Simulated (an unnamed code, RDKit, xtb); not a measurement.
# Isomers of C4H5F2NO, a sample narrowed down, part 2 of 2

Which of a sample of isomers of C4H5F2NO is the most stable in the gas at 298.15 K, and what are its properties? The sample is small against all isomers, and the most stable one of this formula need not be in it.

xtb, the unnamed code and PySCF; isolated molecules. The steps go on from the part before.

**6. The relaxed candidates**

```
label     spin  r2SCAN-D4/def2-SVP (kcal/mol)  PBE0-D3(BJ)/def2-SVP, relaxed (kcal/mol)  time
c568a  singlet                            0.0                                       0.0  66 s
c784a  singlet                            6.1                                       4.5  23 s
c018a  singlet                            4.4                                       4.8  29 s
c636b  singlet                            6.9                                       6.8  23 s
c989a  singlet                            6.2                                       7.1  18 s
c355b  singlet                           13.0                                      13.3  38 s
```

c568a: Bond lengths: C2–C3 1.342 Å, C3–C4 1.488 Å, C4–F5 1.367 Å, C4–F6 1.354 Å, C1–N7 1.373 Å, C2–N7 1.379 Å, C1–O8 1.204 Å, C1–H9 1.115 Å, N7–H10 1.013 Å, C2–H11 1.093 Å, C3–H12 1.092 Å, C4–H13 1.105 Å. Some angles: C2–C3–C4 127.8°, C3–C2–N7 127.5°, C3–C4–F5 111.8°, C3–C4–F6 111.0°, F5–C4–F6 107.0°, C1–N7–C2 122.2°, N7–C1–O8 124.8°, C2–C3–H12 117.6°, C4–C3–H12 114.6°, C3–C2–H11 120.3°.

c784a: Bond lengths: C1–C2 1.508 Å, C2–C3 1.526 Å, C1–C4 1.532 Å, C4–F5 1.351 Å, C4–F6 1.333 Å, C1–N7 1.259 Å, C3–O8 1.422 Å, C4–O8 1.361 Å, N7–H9 1.025 Å, C2–H10 1.099 Å, C2–H11 1.103 Å, C3–H12 1.097 Å, C3–H13 1.104 Å. Some angles: C1–C2–C3 101.8°, C2–C1–C4 106.0°, C2–C1–N7 132.6°, C4–C1–N7 121.4°, C2–C3–O8 105.1°, C1–C4–F5 110.3°, C1–C4–F6 113.3°, C1–C4–O8 106.5°, F5–C4–F6 107.0°, F5–C4–O8 110.7°.

c018a: Bond lengths: C1–C2 1.532 Å, C2–C3 1.491 Å, C3–C4 1.328 Å, C2–F5 1.382 Å, C4–F6 1.327 Å, C1–N7 1.347 Å, C1–O8 1.212 Å, N7–H9 1.011 Å, N7–H10 1.010 Å, C2–H11 1.106 Å, C3–H12 1.092 Å, C4–H13 1.093 Å. Some angles: C1–C2–C3 110.5°, C1–C2–F5 111.0°, C3–C2–F5 111.1°, C2–C1–N7 114.5°, C2–C1–O8 119.9°, N7–C1–O8 125.6°, C2–C3–C4 122.6°, C3–C4–F6 122.2°, C1–C2–H11 106.1°, C3–C2–H11 110.5°.

c636b: Bond lengths: C2–C3 1.496 Å, C3–C4 1.328 Å, C4–F5 1.309 Å, C4–F6 1.314 Å, C1–N7 1.357 Å, C2–N7 1.446 Å, C1–O8 1.209 Å, C1–H9 1.117 Å, N7–H10 1.012 Å, C2–H11 1.101 Å, C2–H12 1.101 Å, C3–H13 1.092 Å. Some angles: C2–C3–C4 123.6°, C3–C2–N7 112.6°, C3–C4–F5 124.9°, C3–C4–F6 124.9°, F5–C4–F6 110.2°, C1–N7–C2 122.5°, N7–C1–O8 125.3°, C2–C3–H13 119.4°, C4–C3–H13 117.0°, C3–C2–H11 110.2°.

**7. Vibrations and thermal terms**

The lowest few in one piece go on as finalists (c355b drops out). In this search the thermal terms come from GFN2-xTB at its own nearest minimum. The first, c568a:

Input file start.xyz:

```xyz
13
c568a
C     -0.672024    -2.560874     0.931135
C      1.196552    -1.328419     0.041372
C      1.811170    -0.391628    -0.698059
C      1.186719     0.600939    -1.613467
F     -0.178290     0.546156    -1.566881
F      1.548974     0.370479    -2.897202
N     -0.157101    -1.579407     0.121579
O     -0.017168    -3.282965     1.638239
H     -1.782829    -2.616272     0.858916
H     -0.788700    -1.018405    -0.438121
H      1.779149    -1.999098     0.678442
H      2.900536    -0.338121    -0.644355
H      1.475911     1.639621    -1.371692
```

Started as:

```bash
$ xtb start.xyz --gfn 2 --ohess tight
```

The program printed, shortened:

```text
[...]
         ::                     SUMMARY                     ::
         :::::::::::::::::::::::::::::::::::::::::::::::::::::
         :: total energy             -27.547941066812 Eh    ::
         :: gradient norm              0.000178324420 Eh/a0 ::
         :: HOMO-LUMO gap              4.025735698589 eV    ::
         ::.................................................::
         :: SCC energy               -27.796277802359 Eh    ::
         :: -> isotropic ES            0.057663876070 Eh    ::
         :: -> anisotropic ES          0.001323252257 Eh    ::
         :: -> anisotropic XC         -0.004915147467 Eh    ::
         :: -> dispersion             -0.007745387349 Eh    ::
         :: repulsion energy           0.248336735547 Eh    ::
         :: add. restraining           0.000000000000 Eh    ::
         :: total charge              -0.000000000000 e     ::
         :::::::::::::::::::::::::::::::::::::::::::::::::::::
[...]
          | TOTAL ENERGY              -27.547941066821 Eh   |
          | TOTAL ENTHALPY            -27.449946870839 Eh   |
          | TOTAL FREE ENERGY         -27.492493151762 Eh   |
          | GRADIENT NORM               0.000178271232 Eh/α |
[...]
```

**8. Zero-point energy and free-energy terms**

As xtb prints them, at 298.15 K, with its own treatment of low modes:

```csv
label,SMILES,spin,lowest mode (cm⁻¹),zero-point (kcal/mol),G − E (kcal/mol)
c568a,O=CN/C=C\C(F)F,singlet,47,55.8,34.8
c784a,N=C1CCOC1(F)F,singlet,53,56.7,36.8
c018a,NC(=O)[C@H](F)/C=C/F,singlet,33,55.3,34.2
c636b,O=CNCC=C(F)F,singlet,33,55.7,34.5
c989a,COC(F)(F)CC#N,singlet,53,55.1,34.0
```

**9. The final energy**

Single points at CCSD(T)/def2-SVP + MP2/def2-TZVPP - MP2/def2-SVP on the refined geometries decide the order.

c568a, CCSD(T)/def2-SVP:

Input file input.yaml:

```yaml
crystal:
  periodic: [false, false, false]
  atoms:
    - {symbol: C, position_ang: [-0.672024, -2.560874, 0.931135]}
    - {symbol: C, position_ang: [1.196552, -1.328419, 0.041372]}
    - {symbol: C, position_ang: [1.811170, -0.391628, -0.698059]}
    - {symbol: C, position_ang: [1.186719, 0.600939, -1.613467]}
    - {symbol: F, position_ang: [-0.178290, 0.546156, -1.566881]}
    - {symbol: F, position_ang: [1.548974, 0.370479, -2.897202]}
    - {symbol: N, position_ang: [-0.157101, -1.579407, 0.121579]}
    - {symbol: O, position_ang: [-0.017168, -3.282965, 1.638239]}
    - {symbol: H, position_ang: [-1.782829, -2.616272, 0.858916]}
    - {symbol: H, position_ang: [-0.788700, -1.018405, -0.438121]}
    - {symbol: H, position_ang: [1.779149, -1.999098, 0.678442]}
    - {symbol: H, position_ang: [2.900536, -0.338121, -0.644355]}
    - {symbol: H, position_ang: [1.475911, 1.639621, -1.371692]}
basis:
  gaussian: {orbitals: def2-SVP}
correlation: {method: ccsd_t, frozen_orbitals: {C: 1, H: 0, "N": 1, O: 1, F: 1}}
```

Started as:

```bash
$ dft run input.yaml --threads 4 --pin off --max-ram 7830MiB --events-out events.jsonl --progress --plain --runs-dir runs
```

The program printed, shortened:

```text
Warning: RAYON_NUM_THREADS=4 ignored (pool sized by the plan → 4); use --threads N
Functional definition: HF
  name "HF"
[...]
1372 factors; integrals over basis functions are off by at most 1.3e-3 eV
[...]
mean field -13121.09710846 eV, -482.1914249370 hartree, gradient 1.2e-6 eV, S^2 0.000000; 0 other end points of the search recorded, 0 dependent functions left out
8 core orbitals not correlated: weight in the atoms' cores, before any rotation towards them, 1.000 or more for the frozen orbitals, at most 0.000 for the correlated occupied ones
reference -13121.09710846 eV, -482.1914249370 hartree; 23, 23 occupied and 106, 106 virtual orbitals, 1372 factors
second order -33.46819294 eV of doubles, -0.00000000 eV of singles
cycle   1  -33.59840349 eV  change   -1.3e-1 eV  update   1.4e-1
[...]
cycle   9  -34.64734159 eV  change   -7.4e-6 eV  update   3.9e-5
perturbative correction -1.03769623 eV, -0.0381346332 hartree
Total energy: -13156.78214628 eV, -483.5028258887 hartree
```

Run time: 37 s. Hardware: 4 threads of Arm Neoverse V1, shared host; peak memory 1.2 GiB.

**10. c568a at MP2/def2-TZVPP**

Edit input.yaml of step 9 so:

```diff
@@ -17,3 +17,4 @@
 basis:
-  gaussian: {orbitals: def2-SVP}
-correlation: {method: ccsd_t, frozen_orbitals: {C: 1, H: 0, "N": 1, O: 1, F: 1}}
+  gaussian: {orbitals: def2-TZVPP}
+magnetization: {spin_polarized: false, initial_magnetization: 0}
+correlation: {method: mp2, frozen_orbitals: {C: 1, H: 0, "N": 1, O: 1, F: 1}}
```

Started as:

```bash
$ dft run input.yaml --threads 4 --pin off --max-ram 7830MiB --events-out events.jsonl --progress --plain --runs-dir runs
```

The program printed, shortened:

```text
Warning: RAYON_NUM_THREADS=4 ignored (pool sized by the plan → 4); use --threads N
[... 2 set-up lines as earlier in the session ...]
[...]
1988 factors; integrals over basis functions are off by at most 1.1e-3 eV
[...]
mean field -13136.75247493 eV, -482.7667490429 hartree, gradient 4.8e-6 eV, S^2 0.000000; 0 other end points of the search recorded, 0 dependent functions left out
8 core orbitals not correlated: weight in the atoms' cores, before any rotation towards them, 1.000 or more for the frozen orbitals, at most 0.000 for the correlated occupied ones
reference -13136.75247493 eV, -482.7667490429 hartree; 23, 23 occupied and 287, 287 virtual orbitals, 1988 factors
second order -42.52248420 eV of doubles, -0.00000000 eV of singles
Total energy: -13179.27495913 eV, -484.3294215146 hartree
```

Run time: 8.4 s. Hardware: 4 threads of Arm Neoverse V1, shared host; peak memory 1 GiB.

**11. c784a at CCSD(T)/def2-SVP**

Input file input.yaml:

```yaml
crystal:
  periodic: [false, false, false]
  atoms:
    - {symbol: C, position_ang: [-2.215663, 0.017508, -0.870199]}
    - {symbol: C, position_ang: [-0.763986, -0.287137, -1.140087]}
    - {symbol: C, position_ang: [-0.130384, -0.017994, 0.221492]}
    - {symbol: C, position_ang: [-2.245213, 0.789634, 0.452452]}
    - {symbol: F, position_ang: [-2.907700, 0.081520, 1.392722]}
    - {symbol: F, position_ang: [-2.851344, 1.972848, 0.357610]}
    - {symbol: N, position_ang: [-3.272797, -0.238764, -1.504909]}
    - {symbol: O, position_ang: [-0.947949, 0.980392, 0.818368]}
    - {symbol: H, position_ang: [-3.068045, -0.759806, -2.363519]}
    - {symbol: H, position_ang: [-0.607781, -1.308498, -1.514737]}
    - {symbol: H, position_ang: [-0.382208, 0.419856, -1.895575]}
    - {symbol: H, position_ang: [0.891924, 0.377227, 0.172003]}
    - {symbol: H, position_ang: [-0.125846, -0.925737, 0.849502]}
basis:
  gaussian:
    orbitals: def2-SVP
correlation:
  method: ccsd_t
  frozen_orbitals: {C: 1, H: 0, "N": 1, O: 1, F: 1}
```

Started as:

```bash
$ dft run input.yaml --threads 4 --pin off --max-ram 7830MiB --events-out events.jsonl --progress --plain --runs-dir runs
```

The program printed, shortened:

```text
Warning: RAYON_NUM_THREADS=4 ignored (pool sized by the plan → 4); use --threads N
[... 2 set-up lines as earlier in the session ...]
[...]
1373 factors; integrals over basis functions are off by at most 1.4e-3 eV
[...]
mean field -13120.77963075 eV, -482.1797578463 hartree, gradient 8.9e-7 eV, S^2 0.000000; 0 other end points of the search recorded, 0 dependent functions left out; unrestricted orbitals would lower it
8 core orbitals not correlated: weight in the atoms' cores, before any rotation towards them, 1.000 or more for the frozen orbitals, at most 0.000 for the correlated occupied ones
reference -13120.77963075 eV, -482.1797578463 hartree; 23, 23 occupied and 106, 106 virtual orbitals, 1373 factors
second order -33.57154433 eV of doubles, -0.00000000 eV of singles
cycle   1  -33.82184463 eV  change   -2.5e-1 eV  update   1.3e-1
[...]
cycle   9  -34.80958923 eV  change   -1.3e-5 eV  update   4.2e-5
perturbative correction -1.01722837 eV, -0.0373824532 hartree
Total energy: -13156.60644835 eV, -483.4963691088 hartree
```

Run time: 38 s. Hardware: 4 threads of Arm Neoverse V1, shared host; peak memory 1.2 GiB.

For c784a the log finds that unrestricted Hartree-Fock orbitals lie lower, a sign to watch the closed-shell reference there.

**12. Putting it together**

Energies in kcal/mol from c989a; G adds the thermal terms to the CCSD(T)/def2-SVP + MP2/def2-TZVPP - MP2/def2-SVP energy. The columns left of the relaxed level are at the tight-binding geometries.

```csv
label,SMILES,spin,GFN2-xTB,HF/STO-3G,r2SCAN-D4/def2-SVP,PBE0-D3(BJ)/def2-SVP,HF/def2-SVP,MP2/def2-SVP,CCSD(T)/def2-SVP + MP2/def2-TZVPP - MP2/def2-SVP,G,share at equilibrium,T1
c989a,COC(F)(F)CC#N,singlet,0.0,0.0,0.0,0.0,0.0,0.0,0.0,0.0,99.1 %,0.012
c568a,O=CN/C=C\C(F)F,singlet,-5.4,37.4,-6.2,-7.1,2.3,4.8,2.0,2.8,0.9 %,0.014
c018a,NC(=O)[C@H](F)/C=C/F,singlet,-0.2,44.0,-1.9,-2.3,7.4,9.4,4.8,5.0,< 0.1 %,0.014
c784a,N=C1CCOC1(F)F,singlet,-7.5,-0.4,-0.1,-2.6,9.7,9.7,5.0,7.8,< 0.1 %,0.012
c636b,O=CNCC=C(F)F,singlet,-0.1,35.9,0.6,-0.2,12.6,12.2,10.2,10.7,< 0.1 %,0.014
```

Lowest found: c989a, `COC(F)(F)CC#N`, a singlet. Bond lengths: C2–C3 1.520 Å, C3–C4 1.455 Å, C2–F5 1.354 Å, C2–F6 1.358 Å, C4–N7 1.156 Å, C1–O8 1.419 Å, C2–O8 1.342 Å, C1–H9 1.100 Å, C1–H10 1.096 Å, C1–H11 1.100 Å, C3–H12 1.100 Å, C3–H13 1.100 Å. Some angles: C2–C3–C4 113.1°, C3–C2–F5 110.1°, C3–C2–F6 108.3°, C3–C2–O8 110.2°, F5–C2–F6 105.4°, F5–C2–O8 111.5°, F6–C2–O8 111.3°, C3–C4–N7 179.2°, C1–O8–C2 116.5°, C2–C3–H12 107.9°.

```xyz
13

C     1.0802   -1.1919    1.9295
C     1.3131    0.9696    1.0432
C     0.5785    2.0422    0.2557
C    -0.6552    2.4732    0.8943
F     1.6856    1.4522    2.2520
F     2.4731    0.6850    0.3964
N    -1.6361    2.8281    1.3923
O     0.5437   -0.1226    1.1661
H     1.2444   -0.8838    2.9723
H     0.3353   -1.9946    1.8962
H     2.0262   -1.5481    1.4947
H     0.3561    1.6374   -0.7423
H     1.2554    2.9006    0.1352
```

**13. Outcome**

The summary covers parts 1 to 2.

| quantity | value |
| --- | --- |
| lowest structure found | COC(F)(F)CC#N, singlet |
| next finalist | O=CN/C=C\C(F)F, singlet, 2.8 kcal/mol higher in G |
| share at equilibrium, among the finalists | 99.1 % |
| funnel | 45 starts, 43 minima at GFN2-xTB, 18 screening runs, 6 relaxed, 5 ranked |

The lowest structure found is `COC(F)(F)CC#N`. The margin, 2.8 kcal/mol, is modest. HF/STO-3G, HF/def2-SVP and MP2/def2-SVP already put its bonding pattern lowest among the structures in one piece; GFN2-xTB favours the singlet N=C1CCOC1(F)F; r2SCAN-D4/def2-SVP and PBE0-D3(BJ)/def2-SVP favour the singlet O=CN/C=C\C(F)F. 25 minima inside the window were never screened. The search is not exhaustive (a finite list of starts, one conformer a finalist), so a lower isomer can't be ruled out. Only 14 drawn patterns were tried, so whole families of isomers are missing, and the result ranks this sample alone. The lowest isomer need not be the one that is made and kept in a bottle, which depends on barriers.
